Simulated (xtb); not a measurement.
**CH5AlOSe (SMILES C[Se][AlH][OH]) at GFN2-xTB**

Aim: a structure relaxation of CH5AlOSe. 

Program for the calculation: xtb 6.7.1.

3 further runs of the same task are left out: 3 set aside as unsound or not needed.

### Step 1. Starting point

CH5AlOSe: 9 atoms, total charge 0, spin state singlet. As SMILES, `C[Se][AlH][OH]`. All atoms were displaced at random from a relaxed shape. The run starts from this shape.

Bond lengths: C1–Se2 2.010 Å, Se2–Al3 2.298 Å, Al3–O4 1.536 Å, C1–H5 1.224 Å, C1–H6 0.978 Å, C1–H7 1.158 Å, Al3–H8 1.588 Å, O4–H9 1.012 Å. Some angles: C1–Se2–Al3 97.4°, Se2–Al3–O4 123.1°, Se2–C1–H5 103.5°, Se2–C1–H6 112.1°, Se2–C1–H7 100.3°, Se2–Al3–H8 113.4°, O4–Al3–H8 123.4°, Al3–O4–H9 174.6°, H5–C1–H6 112.2°, H5–C1–H7 108.6°.

### Step 2. A structure relaxation at GFN2-xTB

input.inp

```
$chrg 0
$spin 0
$opt
   hessian=swart
$end
```

geom.xyz

```xyz
9

C      0.12045     0.93955    -1.71301
Se     0.33699     1.40310     0.23100
Al    -0.13666    -0.67765     1.08404
O     -0.17321    -0.97793     2.58985
H     -0.01784    -0.27632    -1.70315
H     -0.64513     1.39462    -2.11742
H      1.18200     1.18672    -2.10507
H     -0.32066    -1.78967    -0.03404
H     -0.26884    -1.23679     3.56338
```

Started as:

```bash
$ xtb geom.xyz --gfn 2 --input input.inp --opt tight > xtb.out
```

What it wrote:

```text
* xtb version 6.7.1
   ID    Z sym.   atoms
    1    6 C      1
    2   34 Se     2
    3   13 Al     3
    4    8 O      4
    5    1 H      5-9

           -------------------------------------------------
          |                Calculation Setup                |
           -------------------------------------------------

          program call               : xtb geom.xyz --gfn 2 --input input.inp --opt tight
          coordinate file            : geom.xyz
          omp threads                :                     1

           -------------------------------------------------
          |                 G F N 2 - x T B                 |
           -------------------------------------------------

      * Hamiltonian:
        H0-scaling (s, p, d)           1.850000    2.230000    2.230000
        zeta-weighting                 0.500000
      * Dispersion:
        s8                             2.700000
        a1                             0.520000
        a2                             5.000000
        s9                             5.000000
      * Repulsion:
        kExp                           1.500000    1.000000
        rExp                           1.000000
      * Coulomb:
        alpha                          2.000000
        third order                    shell-resolved
        anisotropic                    true
        a3                             3.000000
        a5                             4.000000
        cn-shift                       1.200000
        cn-exp                         4.000000
        max-rad                        5.000000

          ...................................................
          :                      SETUP                      :
          :.................................................:
          :  # basis functions                  33          :
          :  # atomic orbitals                  31          :
          :  # shells                           15          :
          :  # electrons                        24          :
          :  max. iterations                   250          :
          :  Hamiltonian                  GFN2-xTB          :
          :  restarted?                      false          :
          :  GBSA solvation                  false          :
          :  PC potential                    false          :
          :  electronic temp.          300.0000000     K    :
          :  accuracy                    1.0000000          :
          :  -> integral cutoff          0.2500000E+02      :
          :  -> integral neglect         0.1000000E-07      :
          :  -> SCF convergence          0.1000000E-05 Eh   :
          :  -> wf. convergence          0.1000000E-03 e    :
          :  Broyden damping             0.4000000          :
          :  net charge                          0          :
          :  unpaired electrons                  0          :
          ...................................................

 iter      E             dE          RMSdq      gap      omega  full diag
   1    -13.0955238 -0.130955E+02  0.165E+01    4.27       0.0  T
   2    -13.1737346 -0.782108E-01  0.908E+00    3.80       1.0  T
   3    -13.1807535 -0.701888E-02  0.370E+00    3.72       1.0  T
[... 9 lines of this table left out ...]
  13    -13.1879656  0.301981E-13  0.343E-04    3.73      97.2  T

   *** convergence criteria satisfied after 13 iterations ***

         #    Occupation            Energy/Eh            Energy/eV
      -------------------------------------------------------------
         1        2.0000           -0.7274129             -19.7939
       ...           ...                  ...                  ...
         6        2.0000           -0.4987504             -13.5717
         7        2.0000           -0.4975872             -13.5400
         8        2.0000           -0.4883428             -13.2885
[... 8 lines of this table left out ...]
        17                         -0.0914164              -2.4876
       ...                                ...                  ...
        31                          1.3863552              37.7246
      -------------------------------------------------------------
                  HL-Gap            0.1370569 Eh            3.7295 eV
             Fermi-level           -0.2986767 Eh           -8.1274 eV

 SCC (total)                   0 d,  0 h,  0 min,  0.010 sec
 SCC setup                      ...        0 min,  0.000 sec (  1.135%)
 Dispersion                     ...        0 min,  0.000 sec (  0.448%)
 classical contributions        ...        0 min,  0.000 sec (  0.184%)
 integral evaluation            ...        0 min,  0.002 sec ( 14.871%)
 iterations                     ...        0 min,  0.005 sec ( 53.873%)
 molecular gradient             ...        0 min,  0.003 sec ( 28.010%)
 printout                       ...        0 min,  0.000 sec (  1.387%)

[... 3 lines left out ...]
         :: total energy             -13.066369545084 Eh    ::
[... 39 lines left out ...]
          :   energy convergence         0.1000000E-05 Eh   :
          :   grad. convergence          0.8000000E-03 Eh/α :
[... 26 lines left out ...]
 * total energy  :   -13.0663695 Eh     change       -0.8880896E-10 Eh
[... 16 lines left out ...]
 * total energy  :   -13.0924479 Eh     change       -0.2607839E-01 Eh
[... 16 lines left out ...]
 * total energy  :   -13.0968324 Eh     change       -0.4384444E-02 Eh
[... 16 lines left out ...]
 * total energy  :   -13.0977239 Eh     change       -0.8914841E-03 Eh
[... 16 lines left out ...]
 * total energy  :   -13.0979049 Eh     change       -0.1810500E-03 Eh
[... 16 lines left out ...]
 * total energy  :   -13.0980281 Eh     change       -0.1231582E-03 Eh
[... 18 lines left out ...]
 * total energy  :   -13.0980542 Eh     change       -0.2611738E-04 Eh
[... 16 lines left out ...]
 * total energy  :   -13.0980987 Eh     change       -0.4448979E-04 Eh
[... 16 lines left out ...]
 * total energy  :   -13.0981089 Eh     change       -0.1019415E-04 Eh
[... 16 lines left out ...]
 * total energy  :   -13.0981167 Eh     change       -0.7869950E-05 Eh
[... 17 lines left out ...]
 * total energy  :   -13.0981195 Eh     change       -0.2719240E-05 Eh
[... 17 lines left out ...]
 * total energy  :   -13.0981214 Eh     change       -0.1907968E-05 Eh
[... 17 lines left out ...]
 * total energy  :   -13.0981228 Eh     change       -0.1401831E-05 Eh
[... 17 lines left out ...]
 * total energy  :   -13.0981239 Eh     change       -0.1088836E-05 Eh
[... 17 lines left out ...]
 * total energy  :   -13.0981246 Eh     change       -0.7433056E-06 Eh
[... 4 lines left out ...]
   *** GEOMETRY OPTIMIZATION CONVERGED AFTER 15 ITERATIONS ***
[... 2 lines left out ...]
 total energy gain   :        -0.0317551 Eh      -19.9266 kcal/mol
[... 15 lines left out ...]
 final structure:
[... 32 lines left out ...]
          |                Final Singlepoint                |
[... 18 lines left out ...]
          :  -> SCF convergence          0.1000000E-05 Eh   :
          :  -> wf. convergence          0.1000000E-03 e    :
[... 10 lines left out ...]
   *** convergence criteria satisfied after 3 iterations ***
[... 16 lines left out ...]
 SCC (total)                   0 d,  0 h,  0 min,  0.007 sec
 SCC setup                      ...        0 min,  0.000 sec (  1.465%)
 Dispersion                     ...        0 min,  0.000 sec (  0.506%)
 classical contributions        ...        0 min,  0.000 sec (  0.206%)
 integral evaluation            ...        0 min,  0.002 sec ( 23.571%)
 iterations                     ...        0 min,  0.002 sec ( 26.376%)
 molecular gradient             ...        0 min,  0.003 sec ( 45.592%)
 printout                       ...        0 min,  0.000 sec (  2.141%)

         :::::::::::::::::::::::::::::::::::::::::::::::::::::
         ::                     SUMMARY                     ::
         :::::::::::::::::::::::::::::::::::::::::::::::::::::
         :: total energy             -13.098124602995 Eh    ::
         :: gradient norm              0.000333427198 Eh/a0 ::
         :: HOMO-LUMO gap              3.640688131917 eV    ::
         ::.................................................::
         :: SCC energy               -13.207053850382 Eh    ::
         :: -> isotropic ES            0.053287713852 Eh    ::
         :: -> anisotropic ES          0.002753358846 Eh    ::
         :: -> anisotropic XC         -0.000452708831 Eh    ::
         :: -> dispersion             -0.004769958734 Eh    ::
         :: repulsion energy           0.108929247387 Eh    ::
         :: add. restraining           0.000000000000 Eh    ::
         :: total charge               0.000000000000 e     ::
         :::::::::::::::::::::::::::::::::::::::::::::::::::::

           -------------------------------------------------
          |                Property Printout                |
           -------------------------------------------------

    * Orbital Energies and Occupations

         #    Occupation            Energy/Eh            Energy/eV
      -------------------------------------------------------------
         1        2.0000           -0.7299305             -19.8624
         2        2.0000           -0.6868592             -18.6904
         3        2.0000           -0.5993410             -16.3089
[... 19 lines of this table left out ...]
        23                          0.1635144               4.4495
       ...                                ...                  ...
        31                          1.3782138              37.5031
      -------------------------------------------------------------
                  HL-Gap            0.1337928 Eh            3.6407 eV
             Fermi-level           -0.3019501 Eh           -8.2165 eV

     #   Z          covCN         q      C6AA      α(0)
     1   6 C        3.741    -0.067    21.858     6.670
     2  34 Se       1.805    -0.252   244.276    27.235
     3  13 Al       2.464     0.407    95.860    20.207
[... 5 lines of this table left out ...]
     9   1 H        0.807     0.318     0.669     1.284

 Mol. C6AA /au·bohr⁶  :       1786.044566
 Mol. C8AA /au·bohr⁸  :      89038.344457
 Mol. α(0) /au        :         72.860406

Wiberg/Mayer (AO) data.
largest (>0.10) Wiberg bond orders for each atom

 ---------------------------------------------------------------------------
     #   Z sym  total        # sym  WBO       # sym  WBO       # sym  WBO
 ---------------------------------------------------------------------------
     1   6 C    3.985 --     2 Se   1.008     6 H    0.974     7 H    0.974
                             5 H    0.949
     2  34 Se   2.317 --     3 Al   1.146     1 C    1.008
     3  13 Al   3.564 --     4 O    1.419     2 Se   1.146     8 H    0.858
     4   8 O    2.319 --     3 Al   1.419     9 H    0.855
[... 4 lines of this table left out ...]
     9   1 H    0.898 --     4 O    0.855
 ---------------------------------------------------------------------------

Topologies differ in total number of bonds
Writing topology from bond orders to xtbtopo.mol

molecular dipole:
                 x           y           z       tot (Debye)
 q only:       -0.080      -0.392       0.009
   full:       -0.169      -0.840       0.006       2.177
molecular quadrupole (traceless):
                xx          xy          yy          xz          yz          zz
 q only:       -1.967      -0.752      -5.776      -0.842      -4.085       7.742
  q+dip:       -1.984      -1.298      -8.407      -1.089      -5.205      10.392
   full:        0.123      -1.997      -9.870      -1.174      -5.946       9.747

           -------------------------------------------------
          |                Geometry Summary                 |
           -------------------------------------------------

      molecular mass/u    :      138.9907717
   center of mass at/Å    :        0.1345798       0.6358683       0.4719330
  moments of inertia/u·Å² :        0.5924652E+02   0.2761625E+03   0.3322120E+03
rotational constants/cm⁻¹ :        0.2845337E+00   0.6104243E-01   0.5074359E-01

 * 7 selected distances

     #   Z          #   Z                                           value/Å
     2  34 Se       3  13 Al                                      2.3186748 (max)
     3  13 Al       4   8 O                                       1.6345514
     1   6 C        5   1 H                                       1.0920745
     1   6 C        6   1 H                                       1.0863196
     1   6 C        7   1 H                                       1.0860014
     3  13 Al       8   1 H                                       1.5254826
     4   8 O        9   1 H                                       0.9475586 (min)

 * 5 distinct bonds (by element types)

   Z      Z             #   av. dist./Å        max./Å        min./Å
   1 H    6 C           3     1.0881318     1.0920745     1.0860014
   1 H    8 O           1     0.9475586     0.9475586     0.9475586
   1 H   13 Al          1     1.5254826     1.5254826     1.5254826
   8 O   13 Al          1     1.6345514     1.6345514     1.6345514
  13 Al  34 Se          1     2.3186748     2.3186748     2.3186748

optimized geometry written to: xtbopt.xyz

           -------------------------------------------------
          | TOTAL ENERGY              -13.098124602995 Eh   |
          | GRADIENT NORM               0.000333427198 Eh/α |
          | HOMO-LUMO GAP               3.640688131917 eV   |
           -------------------------------------------------

------------------------------------------------------------------------
------------------------------------------------------------------------
 total:
 * wall-time:     0 d,  0 h,  0 min,  0.154 sec
 *  cpu-time:     0 d,  0 h,  0 min,  0.154 sec
 * ratio c/w:     0.999 speedup
 SCF:
 * wall-time:     0 d,  0 h,  0 min,  0.010 sec
 *  cpu-time:     0 d,  0 h,  0 min,  0.010 sec
 * ratio c/w:     1.000 speedup
 ANC optimizer:
 * wall-time:     0 d,  0 h,  0 min,  0.127 sec
 *  cpu-time:     0 d,  0 h,  0 min,  0.127 sec
 * ratio c/w:     0.999 speedup
```

Standard error:

```text
normal termination of xtb
```

Run time: 0.19 s. Hardware: 1 thread of Intel Xeon at 2.70GHz, shared host.

Steps, from the record of the run:

```tsv
step	energy from the first frame kept (eV)
0	0.0000
1	-0.7096
2	-0.8289
3	-0.8532
4	-0.8581
5	-0.8615
6	-0.8622
7	-0.8634
8	-0.8637
9	-0.8639
10	-0.8640
11	-0.8640
12	-0.8640
13	-0.8641
14	-0.8641
```

After the run. Bond lengths: C1–Se2 1.974 Å, Se2–Al3 2.319 Å, Al3–O4 1.635 Å, C1–H5 1.092 Å, C1–H6 1.086 Å, C1–H7 1.086 Å, Al3–H8 1.525 Å, O4–H9 0.948 Å. Some angles: C1–Se2–Al3 94.2°, Se2–Al3–O4 122.4°, Se2–C1–H5 108.8°, Se2–C1–H6 108.9°, Se2–C1–H7 108.7°, Se2–Al3–H8 117.5°, O4–Al3–H8 120.1°, Al3–O4–H9 179.4°, H5–C1–H6 110.1°, H5–C1–H7 110.2°.

### Step 3. Summary of results

At GFN2-xTB:

```
                      quantity          value
       total energy at the end   -13.09812 Eh
                 dipole moment         2.18 D
                   HOMO energy      -10.04 eV
                   LUMO energy       -6.40 eV
                 HOMO–LUMO gap        3.64 eV
             dispersion energy  -12.52 kJ/mol
mean polarisability (D4 model)     72.9 bohr³
```

What this shows: At the final geometry: Bond lengths: C1–Se2 1.974 Å, Se2–Al3 2.319 Å, Al3–O4 1.635 Å, C1–H5 1.092 Å, C1–H6 1.086 Å, C1–H7 1.086 Å, Al3–H8 1.525 Å, O4–H9 0.948 Å. Some angles: C1–Se2–Al3 94.2°, Se2–Al3–O4 122.4°, Se2–C1–H5 108.8°, Se2–C1–H6 108.9°, Se2–C1–H7 108.7°, Se2–Al3–H8 117.5°, O4–Al3–H8 120.1°, Al3–O4–H9 179.4°, H5–C1–H6 110.1°, H5–C1–H7 110.2°. The optimisation took 15 steps and changed the energy by -0.864 eV. Mulliken charges run from -0.46 on O4 to +0.41 on Al3.
